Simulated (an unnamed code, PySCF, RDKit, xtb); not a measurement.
**Isomers of C5H6BF3, a sample narrowed down**

A sample of isomers of C5H6BF3 is drawn. Aim: find which of them has the lowest free energy at 298.15 K, then its properties. The sample is small against all isomers, and the most stable one of this formula need not be in it.

Plan: many cheap relaxations first (GFN2-xTB), then density-functional screening, relaxation at r2SCAN-D4/def2-SVP, vibrations (at GFN2-xTB) and a final energy. The numbers are computed, not measured.

## 1. Candidates

Isomers were taken from a list of plausible structures; this is a sample, not all of them. That gives 9 candidates.

| label | SMILES | spin |
| --- | --- | --- |
| c082 | C=C=C[C@H](CF)B(F)F | singlet |
| c152 | C=C[C@H](B(F)F)C(=C)F | singlet |
| c205 | FB(F)C1=CC[C@H](F)C1 | singlet |
| c472 | F/C=C(/B(F)F)C1CC1 | singlet |
| c704 | C=C(C)/C(=C\F)B(F)F | singlet |
| c724 | FC[C@@]12C[C@@H]1[C@@H]2B(F)F | singlet |
| c784 | FB(F)[C@@H]1C=C[C@@H](F)C1 | singlet |
| c790 | C=C/C=C(/CF)B(F)F | singlet |
| c991 | FC/C=C1\C[C@@H]1B(F)F | singlet |

Candidates are built by distance geometry, with a force field where one applies, in up to four conformers (letters a to d).

## 2. Cheap relaxation of all starts

All 22 starts are relaxed the same way. One of them, c724b (taken from a list of plausible isomers, embedded by distance geometry and UFF), in full:

start.xyz

```xyz
15
c724b
C      1.443563    -1.954957    -0.474534
C      0.001090    -1.364779    -0.342347
C     -0.294812    -0.740024     0.989948
C     -0.024526     0.201893    -0.186492
C     -0.331503    -0.385223    -1.516830
B     -1.868094    -0.370837    -1.876482
F      1.521526    -2.698171    -1.574749
F     -2.809668     0.306123    -1.039344
F     -2.327499    -0.960856    -3.120632
H      2.233916    -1.106595    -0.587461
H      1.694280    -2.497899     0.444280
H      0.494970    -0.824507     1.735169
H     -1.319971    -0.806712     1.286492
H      1.026934     0.666048    -0.083097
H      0.465013    -0.198686    -2.284651
```

The run is started by

```console
$ xtb start.xyz --gfn 2 --opt
```

Log, cut to the lines that bear on the results:

```text
* xtb version 6.7.1
[...]
          :  # basis functions                  42          :
[...]
          :  # electrons                        50          :
[...]
          :  Hamiltonian                  GFN2-xTB          :
[...]
          :  net charge                          0          :
          :  unpaired electrons                  0          :
[...]
   *** convergence criteria satisfied after 12 iterations ***
[...]
   *** GEOMETRY OPTIMIZATION CONVERGED AFTER 31 ITERATIONS ***
[...]
   *** convergence criteria satisfied after 3 iterations ***
[...]
         ::                     SUMMARY                     ::
         :::::::::::::::::::::::::::::::::::::::::::::::::::::
         :: total energy             -29.219999115667 Eh    ::
         :: gradient norm              0.000245939000 Eh/a0 ::
         :: HOMO-LUMO gap              4.381117498243 eV    ::
         ::.................................................::
         :: SCC energy               -29.476481252761 Eh    ::
         :: -> isotropic ES            0.068476742903 Eh    ::
         :: -> anisotropic ES         -0.000250298758 Eh    ::
         :: -> anisotropic XC         -0.003641833866 Eh    ::
         :: -> dispersion             -0.009106189683 Eh    ::
         :: repulsion energy           0.256482137094 Eh    ::
         :: add. restraining           0.000000000000 Eh    ::
         :: total charge              -0.000000000000 e     ::
         :::::::::::::::::::::::::::::::::::::::::::::::::::::
[...]
        25        2.0000           -0.4066217             -11.0647 (HOMO)
        26                         -0.2456186              -6.6836 (LUMO)
[...]
          | TOTAL ENERGY              -29.219999115667 Eh   |
          | GRADIENT NORM               0.000245939000 Eh/α |
          | HOMO-LUMO GAP               4.381117498243 eV   |
           -------------------------------------------------
[...]
```

## 3. What the search left

22 of the 22 relaxations converged; 3 ended on a minimum already found. 19 distinct structures remain:

| label | start | SMILES after | spin | energy (kcal/mol) |
| --- | --- | --- | --- | --- |
| c205a | drawn | FB(F)C1=CC[C@H](F)C1 | singlet | 0.0 |
| c784a | drawn | FB(F)[C@@H]1C=C[C@@H](F)C1 | singlet | 7.3 |
| c784b | drawn | FB(F)[C@@H]1C=C[C@@H](F)C1 | singlet | 7.4 |
| c472b | drawn | F/C=C(/B(F)F)C1CC1 | singlet | 24.4 |
| c472c | drawn | F/C=C(/B(F)F)C1CC1 | singlet | 25.7 |
| c472a | drawn | F/C=C(/B(F)F)C1CC1 | singlet | 27.3 |
| c704a | drawn | C=C(C)/C(=C\F)B(F)F | singlet | 28.0 |
| c790a | drawn | C=C/C=C(/CF)B(F)F | singlet | 30.5 |
| c991a | drawn | FC/C=C1\C[C@@H]1B(F)F | singlet | 31.8 |
| c991b | drawn | FC/C=C1\C[C@@H]1B(F)F | singlet | 32.9 |
| c152c | drawn | C=C[C@H](B(F)F)C(=C)F | singlet | 35.1 |
| c152b | drawn | C=C[C@H](B(F)F)C(=C)F | singlet | 35.4 |
| c152a | drawn | C=C[C@H](B(F)F)C(=C)F | singlet | 35.4 |
| c152d | drawn | C=C[C@H](B(F)F)C(=C)F | singlet | 37.0 |
| c724b | drawn | FC[C@@]12C[C@@H]1[C@@H]2B(F)F | singlet | 41.7 |
| c724c | drawn | FC[C@@]12C[C@@H]1[C@@H]2B(F)F | singlet | 42.0 |
| c082c | drawn | C=C=C[C@H](CF)B(F)F | singlet | 42.6 |
| c082d | drawn | C=C=C[C@H](CF)B(F)F | singlet | 43.2 |
| c082a | drawn | C=C=C[C@H](CF)B(F)F | singlet | 43.3 |

## 4. Second filter: single points

A choice of the minima (the low ones first, few conformers of a pattern, up to a cap) and the lowest that fell apart get a single point at r2SCAN-D4/def2-SVP on the tight-binding geometry, and one at HF/STO-3G for comparison. The lowest singlets are also tried as triplets at the same geometry (label ending in t). Within 30 kcal/mol but not screened, among others: c472a. The first, c205a:

input.yaml

```yaml
crystal:
  periodic: [false, false, false]
  atoms:
    - {symbol: C, position_ang: [-1.227940, -0.252056, -1.183034]}
    - {symbol: C, position_ang: [0.036214, -0.383464, -1.603348]}
    - {symbol: C, position_ang: [1.019374, -0.510195, -0.488667]}
    - {symbol: C, position_ang: [0.145517, -0.615243, 0.770289]}
    - {symbol: C, position_ang: [-1.283430, -0.266994, 0.327744]}
    - {symbol: B, position_ang: [-2.470509, -0.104671, -2.085986]}
    - {symbol: F, position_ang: [-2.394503, -0.085578, -3.405241]}
    - {symbol: F, position_ang: [-3.697668, 0.020987, -1.615232]}
    - {symbol: F, position_ang: [0.181047, -1.912998, 1.244801]}
    - {symbol: H, position_ang: [0.346999, -0.399517, -2.633528]}
    - {symbol: H, position_ang: [1.680825, 0.357134, -0.452105]}
    - {symbol: H, position_ang: [1.640769, -1.400826, -0.595964]}
    - {symbol: H, position_ang: [0.503245, 0.002632, 1.599213]}
    - {symbol: H, position_ang: [-1.986700, -1.014477, 0.695526]}
    - {symbol: H, position_ang: [-1.596146, 0.705469, 0.709227]}
basis:
  gaussian: {orbitals: def2-SVP}
scf: {lower_state_search: "off"}
hamiltonian: {xc: r2scan, dispersion: d4}
```

The run is started by

```console
$ dft run input.yaml --threads 4 --pin off --max-ram 7830MiB --events-out events.jsonl --progress --plain --runs-dir runs
```

Log, cut to the lines that bear on the results:

```text
Warning: RAYON_NUM_THREADS=4 ignored (pool sized by the plan → 4); use --threads N
Functional definition: r2SCAN
  name "r2SCAN"
[...]
1736 factors; their error is unknown
[...]
mean field -14095.12858990 eV, -517.9864216574 hartree, gradient 4.0e-6 eV, S^2 0.000000; 0 other end points of the search recorded, 0 dependent functions left out
reference -14095.12860068 eV, -517.9864220538 hartree; 34, 34 occupied and 122, 122 virtual orbitals, 1736 factors
Total energy: -14095.22313760 eV, -517.9898962213 hartree
Checks for a lower state left out: stability, starts, cluster_reference, orbital_swaps, neighbouring_geometries, increment
```

Wall time 2.5 s (4 threads of Arm Neoverse V1, shared host); peak memory 0.21 GiB.

Relative energies in kcal/mol, each column from its lowest structure that stays in one piece:

| label | SMILES | spin | GFN2-xTB | HF/STO-3G | r2SCAN-D4/def2-SVP |
| --- | --- | --- | --- | --- | --- |
| c205a | FB(F)C1=CC[C@H](F)C1 | singlet | 0.0 | 0.0 | 0.0 |
| c784a | FB(F)[C@@H]1C=C[C@@H](F)C1 | singlet | 7.3 | 7.2 | 6.7 |
| c784b | FB(F)[C@@H]1C=C[C@@H](F)C1 | singlet | 7.4 | 7.2 | 7.0 |
| c704a | C=C(C)/C(=C\F)B(F)F | singlet | 28.0 | 41.6 | 16.7 |
| c472b | F/C=C(/B(F)F)C1CC1 | singlet | 24.4 | 38.4 | 20.7 |
| c472c | F/C=C(/B(F)F)C1CC1 | singlet | 25.7 | 38.9 | 21.9 |
| c205at | FB(F)C1=CC[C@H](F)C1 | triplet | – | – | 82.6 |
| c784at | FB(F)[C@@H]1C=C[C@@H](F)C1 | triplet | – | – | 101.5 |

## 5. Third filter: density-functional geometries

3 candidates are relaxed at r2SCAN-D4/def2-SVP (chosen among the lowest in one piece, one conformer a pattern). The first, c205a:

input.yaml: that of step 4 with these lines changed.

```diff
@@ -20,3 +20,5 @@
   gaussian: {orbitals: def2-SVP}
+magnetization: {spin_polarized: false, initial_magnetization: 0}
+hamiltonian: {xc: {name: r2SCAN}, dispersion: d4}
 scf: {lower_state_search: "off"}
-hamiltonian: {xc: r2scan, dispersion: d4}
+relax: {f_tol: 0.006}
```

The run is started by

```console
$ dft run input.yaml --threads 4 --pin off --max-ram 7830MiB --events-out events.jsonl --progress --plain --runs-dir runs
```

Log, cut to the lines that bear on the results:

```text
Warning: RAYON_NUM_THREADS=4 ignored (pool sized by the plan → 4); use --threads N
[...]
Functional definition: r2SCAN
  name "r2SCAN"
[...]
1736 factors; their error is unknown
[...]
mean field -14095.12858766 eV, -517.9864215751 hartree, gradient 4.8e-6 eV, S^2 0.000000; 0 other end points of the search recorded, 0 dependent functions left out
[...]
reference -14095.12859844 eV, -517.9864219715 hartree; 34, 34 occupied and 122, 122 virtual orbitals, 1736 factors
[...]
Atom 11 at     1.776959    -1.243765    -0.565504 Å, force     0.000014    -0.000189    -0.000775 eV/Å
Atom 12 at     0.515010    -0.231767     1.680736 Å, force    -0.000269    -0.000237    -0.000400 eV/Å
Atom 13 at    -2.044051    -0.809402     0.819596 Å, force    -0.000307    -0.000737     0.000623 eV/Å
Atom 14 at    -1.428957     0.847289     0.685926 Å, force     0.000225    -0.000648    -0.001375 eV/Å
Dipole moment:     0.422821     0.317697     0.151777 e Å
Checks for a lower state left out: stability, starts, cluster_reference, orbital_swaps, neighbouring_geometries, increment
```

It took 32 s on 4 threads of Arm Neoverse V1, shared host; peak memory 0.22 GiB.

Energy change by step (eV): 0.0000, -0.0532, -0.0567, -0.0677, -0.0744, -0.0784, -0.0823, -0.0825, -0.0831, -0.0832, -0.0832, -0.0833.

After the run. Bond lengths: C1–C2 1.353 Å, C2–C3 1.501 Å, C3–C4 1.534 Å, C1–C5 1.516 Å, C4–C5 1.533 Å, C1–B6 1.540 Å, B6–F7 1.328 Å, B6–F8 1.328 Å, C4–F9 1.392 Å, C2–H10 1.095 Å, C3–H11 1.107 Å, C3–H12 1.103 Å, C4–H13 1.103 Å, C5–H14 1.102 Å, C5–H15 1.106 Å. Some angles: C1–C2–C3 112.2°, C2–C1–C5 109.8°, C2–C1–B6 124.1°, C5–C1–B6 126.0°, C2–C3–C4 103.2°, C3–C4–C5 105.1°, C3–C4–F9 108.1°, C5–C4–F9 108.5°, C1–C5–C4 103.8°, C1–B6–F7 121.7°.

## 6. After refinement

| label | spin | r2SCAN-D4/def2-SVP (kcal/mol) | r2SCAN-D4/def2-SVP, relaxed (kcal/mol) | time |
| --- | --- | --- | --- | --- |
| c205a | singlet | 0.0 | 0.0 | 32 s |
| c784a | singlet | 6.7 | 6.6 | 35 s |
| c704a | singlet | 16.7 | 16.8 | 33 s |

c205a: Bond lengths: C1–C2 1.353 Å, C2–C3 1.501 Å, C3–C4 1.534 Å, C1–C5 1.516 Å, C4–C5 1.533 Å, C1–B6 1.540 Å, B6–F7 1.328 Å, B6–F8 1.328 Å, C4–F9 1.392 Å, C2–H10 1.095 Å, C3–H11 1.107 Å, C3–H12 1.103 Å, C4–H13 1.103 Å, C5–H14 1.102 Å, C5–H15 1.106 Å. Some angles: C1–C2–C3 112.2°, C2–C1–C5 109.8°, C2–C1–B6 124.1°, C5–C1–B6 126.0°, C2–C3–C4 103.2°, C3–C4–C5 105.1°, C3–C4–F9 108.1°, C5–C4–F9 108.5°, C1–C5–C4 103.8°, C1–B6–F7 121.7°.

c784a: Bond lengths: C1–C2 1.520 Å, C2–C3 1.342 Å, C3–C4 1.503 Å, C1–C5 1.546 Å, C4–C5 1.535 Å, C1–B6 1.567 Å, B6–F7 1.327 Å, B6–F8 1.325 Å, C4–F9 1.391 Å, C1–H10 1.105 Å, C2–H11 1.094 Å, C3–H12 1.093 Å, C4–H13 1.108 Å, C5–H14 1.102 Å, C5–H15 1.100 Å. Some angles: C1–C2–C3 111.8°, C2–C1–C5 102.2°, C2–C1–B6 104.5°, C5–C1–B6 113.8°, C2–C3–C4 111.2°, C3–C4–C5 103.6°, C3–C4–F9 112.1°, C5–C4–F9 110.9°, C1–C5–C4 105.4°, C1–B6–F7 121.2°.

c704a: Bond lengths: C1–C2 1.350 Å, C2–C3 1.508 Å, C2–C4 1.482 Å, C4–C5 1.354 Å, C4–B6 1.554 Å, C5–F7 1.332 Å, B6–F8 1.325 Å, B6–F9 1.332 Å, C1–H10 1.094 Å, C1–H11 1.091 Å, C3–H12 1.102 Å, C3–H13 1.101 Å, C3–H14 1.099 Å, C5–H15 1.095 Å. Some angles: C1–C2–C3 120.2°, C1–C2–C4 120.9°, C3–C2–C4 118.9°, C2–C4–C5 124.5°, C2–C4–B6 123.5°, C5–C4–B6 111.9°, C4–C5–F7 124.6°, C4–B6–F8 123.7°, C4–B6–F9 120.6°, F8–B6–F9 115.6°.

## 7. Harmonic analysis of the finalists

The lowest few in one piece go on as finalists. In this search the thermal terms come from GFN2-xTB at its own nearest minimum. The first, c205a:

start.xyz

```xyz
15
c205a
C     -1.244880    -0.267781    -1.166632
C      0.027805    -0.410059    -1.603438
C      1.014318    -0.452396    -0.473149
C      0.128116    -0.691226     0.755447
C     -1.262516    -0.192378     0.347142
B     -2.470516    -0.162682    -2.093652
F     -2.355811    -0.241839    -3.414136
F     -3.693336     0.013561    -1.607459
F      0.057019    -2.063815     0.975969
H      0.317584    -0.461684    -2.657794
H      1.560352     0.508146    -0.399358
H      1.776959    -1.243765    -0.565504
H      0.515010    -0.231767     1.680736
H     -2.044051    -0.809402     0.819596
H     -1.428957     0.847289     0.685926
```

The run is started by

```console
$ xtb start.xyz --gfn 2 --ohess tight
```

Log, cut to the lines that bear on the results:

```text
[...]
         ::                     SUMMARY                     ::
         :::::::::::::::::::::::::::::::::::::::::::::::::::::
         :: total energy             -29.286441038228 Eh    ::
         :: gradient norm              0.000085395830 Eh/a0 ::
         :: HOMO-LUMO gap              3.815395970531 eV    ::
         ::.................................................::
         :: SCC energy               -29.546303617749 Eh    ::
         :: -> isotropic ES            0.068787179488 Eh    ::
         :: -> anisotropic ES          0.000054085432 Eh    ::
         :: -> anisotropic XC         -0.002393035088 Eh    ::
         :: -> dispersion             -0.009700072179 Eh    ::
         :: repulsion energy           0.259862579521 Eh    ::
         :: add. restraining           0.000000000000 Eh    ::
         :: total charge              -0.000000000000 e     ::
         :::::::::::::::::::::::::::::::::::::::::::::::::::::
[...]
          | TOTAL ENERGY              -29.286441038227 Eh   |
          | TOTAL ENTHALPY            -29.171267683259 Eh   |
          | TOTAL FREE ENERGY         -29.215096215351 Eh   |
          | GRADIENT NORM               0.000085412709 Eh/α |
[...]
```

## 8. Thermal terms of the finalists

As xtb prints them, at 298.15 K, with its own treatment of low modes:

| label | SMILES | spin | lowest mode (cm⁻¹) | zero-point (kcal/mol) | G − E (kcal/mol) |
| --- | --- | --- | --- | --- | --- |
| c205a | FB(F)C1=CC[C@H](F)C1 | singlet | 46 | 66.3 | 44.8 |
| c784a | FB(F)[C@@H]1C=C[C@@H](F)C1 | singlet | 27 | 66.2 | 44.8 |
| c704a | C=C(C)/C(=C\F)B(F)F | singlet | 39 | 64.6 | 42.5 |

## 9. The final energy

Each finalist gets a single point at CCSD(T)/def2-SVP + MP2/def2-TZVPP - MP2/def2-SVP.

c205a, CCSD(T)/def2-SVP:

input.yaml

```yaml
crystal:
  periodic: [false, false, false]
  atoms:
    - {symbol: C, position_ang: [-1.244880, -0.267781, -1.166632]}
    - {symbol: C, position_ang: [0.027805, -0.410059, -1.603438]}
    - {symbol: C, position_ang: [1.014318, -0.452396, -0.473149]}
    - {symbol: C, position_ang: [0.128116, -0.691226, 0.755447]}
    - {symbol: C, position_ang: [-1.262516, -0.192378, 0.347142]}
    - {symbol: B, position_ang: [-2.470516, -0.162682, -2.093652]}
    - {symbol: F, position_ang: [-2.355811, -0.241839, -3.414136]}
    - {symbol: F, position_ang: [-3.693336, 0.013561, -1.607459]}
    - {symbol: F, position_ang: [0.057019, -2.063815, 0.975969]}
    - {symbol: H, position_ang: [0.317584, -0.461684, -2.657794]}
    - {symbol: H, position_ang: [1.560352, 0.508146, -0.399358]}
    - {symbol: H, position_ang: [1.776959, -1.243765, -0.565504]}
    - {symbol: H, position_ang: [0.515010, -0.231767, 1.680736]}
    - {symbol: H, position_ang: [-2.044051, -0.809402, 0.819596]}
    - {symbol: H, position_ang: [-1.428957, 0.847289, 0.685926]}
basis:
  gaussian:
    orbitals: def2-SVP
correlation:
  method: ccsd_t
  frozen_orbitals: {B: 1, C: 1, H: 0, F: 1}
```

The run is started by

```console
$ dft run input.yaml --threads 4 --pin off --max-ram 7830MiB --events-out events.jsonl --progress --plain --runs-dir runs
```

Log, cut to the lines that bear on the results:

```text
Warning: RAYON_NUM_THREADS=4 ignored (pool sized by the plan → 4); use --threads N
Functional definition: HF
  name "HF"
[...]
1567 factors; integrals over basis functions are off by at most 1.4e-3 eV
[...]
mean field -14029.12085129 eV, -515.5606820053 hartree, gradient 2.0e-6 eV, S^2 0.000000; 0 other end points of the search recorded, 0 dependent functions left out; unrestricted orbitals would lower it
9 core orbitals not correlated: weight in the atoms' cores, before any rotation towards them, 1.000 or more for the frozen orbitals, at most 0.000 for the correlated occupied ones
reference -14029.12085129 eV, -515.5606820053 hartree; 25, 25 occupied and 122, 122 virtual orbitals, 1567 factors
second order -35.15857277 eV of doubles, -0.00000000 eV of singles
cycle   1  -35.63296070 eV  change   -4.7e-1 eV  update   1.3e-1
[...]
cycle  10  -36.63155977 eV  change   -3.0e-5 eV  update   1.3e-5
perturbative correction -1.04205212 eV, -0.0382947092 hartree
Total energy: -14066.79446319 eV, -516.9451617063 hartree
```

Wall time 69 s (4 threads of Arm Neoverse V1, shared host); peak memory 1.8 GiB.

## 10. c205a at MP2/def2-TZVPP

input.yaml

```yaml
basis:
  gaussian:
    orbitals: def2-TZVPP
crystal:
  periodic: [false, false, false]
  atoms:
    - symbol: C
      position_ang: [-1.244880, -0.267781, -1.166632]
    - symbol: C
      position_ang: [0.027805, -0.410059, -1.603438]
    - symbol: C
      position_ang: [1.014318, -0.452396, -0.473149]
    - symbol: C
      position_ang: [0.128116, -0.691226, 0.755447]
    - symbol: C
      position_ang: [-1.262516, -0.192378, 0.347142]
    - symbol: B
      position_ang: [-2.470516, -0.162682, -2.093652]
    - symbol: F
      position_ang: [-2.355811, -0.241839, -3.414136]
    - symbol: F
      position_ang: [-3.693336, 0.013561, -1.607459]
    - symbol: F
      position_ang: [0.057019, -2.063815, 0.975969]
    - symbol: H
      position_ang: [0.317584, -0.461684, -2.657794]
    - symbol: H
      position_ang: [1.560352, 0.508146, -0.399358]
    - symbol: H
      position_ang: [1.776959, -1.243765, -0.565504]
    - symbol: H
      position_ang: [0.515010, -0.231767, 1.680736]
    - symbol: H
      position_ang: [-2.044051, -0.809402, 0.819596]
    - symbol: H
      position_ang: [-1.428957, 0.847289, 0.685926]
magnetization:
  spin_polarized: false
correlation:
  method: mp2
  frozen_orbitals: {B: 1, C: 1, H: 0, F: 1}
```

The run is started by

```console
$ dft run input.yaml --threads 4 --pin off --max-ram 7830MiB --events-out events.jsonl --progress --plain --runs-dir runs
```

Log, cut to the lines that bear on the results:

```text
Warning: RAYON_NUM_THREADS=4 ignored (pool sized by the plan → 4); use --threads N
Functional definition: HF
  name "HF"
[...]
2255 factors; integrals over basis functions are off by at most 1.6e-3 eV
[...]
mean field -14045.83742622 eV, -516.1750048031 hartree, gradient 1.1e-6 eV, S^2 0.000000; 0 other end points of the search recorded, 0 dependent functions left out; unrestricted orbitals would lower it
[...]
9 core orbitals not correlated: weight in the atoms' cores, before any rotation towards them, 1.000 or more for the frozen orbitals, at most 0.000 for the correlated occupied ones
reference -14045.83742622 eV, -516.1750048031 hartree; 25, 25 occupied and 329, 329 virtual orbitals, 2255 factors
second order -44.66749583 eV of doubles, -0.00000000 eV of singles
Total energy: -14090.50492205 eV, -517.8165049981 hartree
```

It took 14 s on 4 threads of Arm Neoverse V1, shared host; peak memory 1.5 GiB.

## 11. c784a at CCSD(T)/def2-SVP

input.yaml

```yaml
basis:
  gaussian:
    orbitals: def2-SVP
crystal:
  periodic: [false, false, false]
  atoms:
    - {symbol: C, position_ang: [-0.479319, -0.610874, 0.145704]}
    - {symbol: C, position_ang: [-0.329164, -2.122333, 0.094490]}
    - {symbol: C, position_ang: [-1.430919, -2.716144, -0.389406]}
    - {symbol: C, position_ang: [-2.492829, -1.705783, -0.720138]}
    - {symbol: C, position_ang: [-2.004810, -0.427629, -0.025205]}
    - {symbol: B, position_ang: [0.359916, -0.091140, -1.071496]}
    - {symbol: F, position_ang: [-0.204921, 0.128656, -2.251527]}
    - {symbol: F, position_ang: [1.670601, 0.085553, -0.994163]}
    - {symbol: F, position_ang: [-3.742789, -2.085101, -0.241837]}
    - {symbol: H, position_ang: [-0.075750, -0.193556, 1.085665]}
    - {symbol: H, position_ang: [0.599354, -2.631363, 0.371120]}
    - {symbol: H, position_ang: [-1.560269, -3.786212, -0.571602]}
    - {symbol: H, position_ang: [-2.606512, -1.581861, -1.815149]}
    - {symbol: H, position_ang: [-2.486405, -0.417112, 0.966294]}
    - {symbol: H, position_ang: [-2.291760, 0.491279, -0.556980]}
total_charge: 0
correlation:
  method: ccsd_t
  frozen_orbitals: {B: 1, C: 1, H: 0, F: 1}
```

The run is started by

```console
$ dft run input.yaml --threads 4 --pin off --max-ram 7830MiB --events-out events.jsonl --progress --plain --runs-dir runs
```

Log, cut to the lines that bear on the results:

```text
Warning: RAYON_NUM_THREADS=4 ignored (pool sized by the plan → 4); use --threads N
Functional definition: HF
  name "HF"
[...]
1565 factors; integrals over basis functions are off by at most 1.5e-3 eV
[...]
mean field -14028.78786138 eV, -515.5484448517 hartree, gradient 1.7e-6 eV, S^2 0.000000; 0 other end points of the search recorded, 0 dependent functions left out
9 core orbitals not correlated: weight in the atoms' cores, before any rotation towards them, 1.000 or more for the frozen orbitals, at most 0.000 for the correlated occupied ones
reference -14028.78786138 eV, -515.5484448517 hartree; 25, 25 occupied and 122, 122 virtual orbitals, 1565 factors
second order -35.23943394 eV of doubles, -0.00000000 eV of singles
cycle   1  -35.69998152 eV  change   -4.6e-1 eV  update   1.3e-1
[...]
cycle   9  -36.70181382 eV  change    1.2e-6 eV  update   2.4e-5
perturbative correction -1.04623444 eV, -0.0384484064 hartree
Total energy: -14066.53590964 eV, -516.9356600387 hartree
```

Wall time 68 s (4 threads of Arm Neoverse V1, shared host); peak memory 1.8 GiB.

For c205a, c704a the log finds that unrestricted Hartree-Fock orbitals lie lower, a sign to watch the closed-shell reference there.

(Part 1 of 2 ends here.)
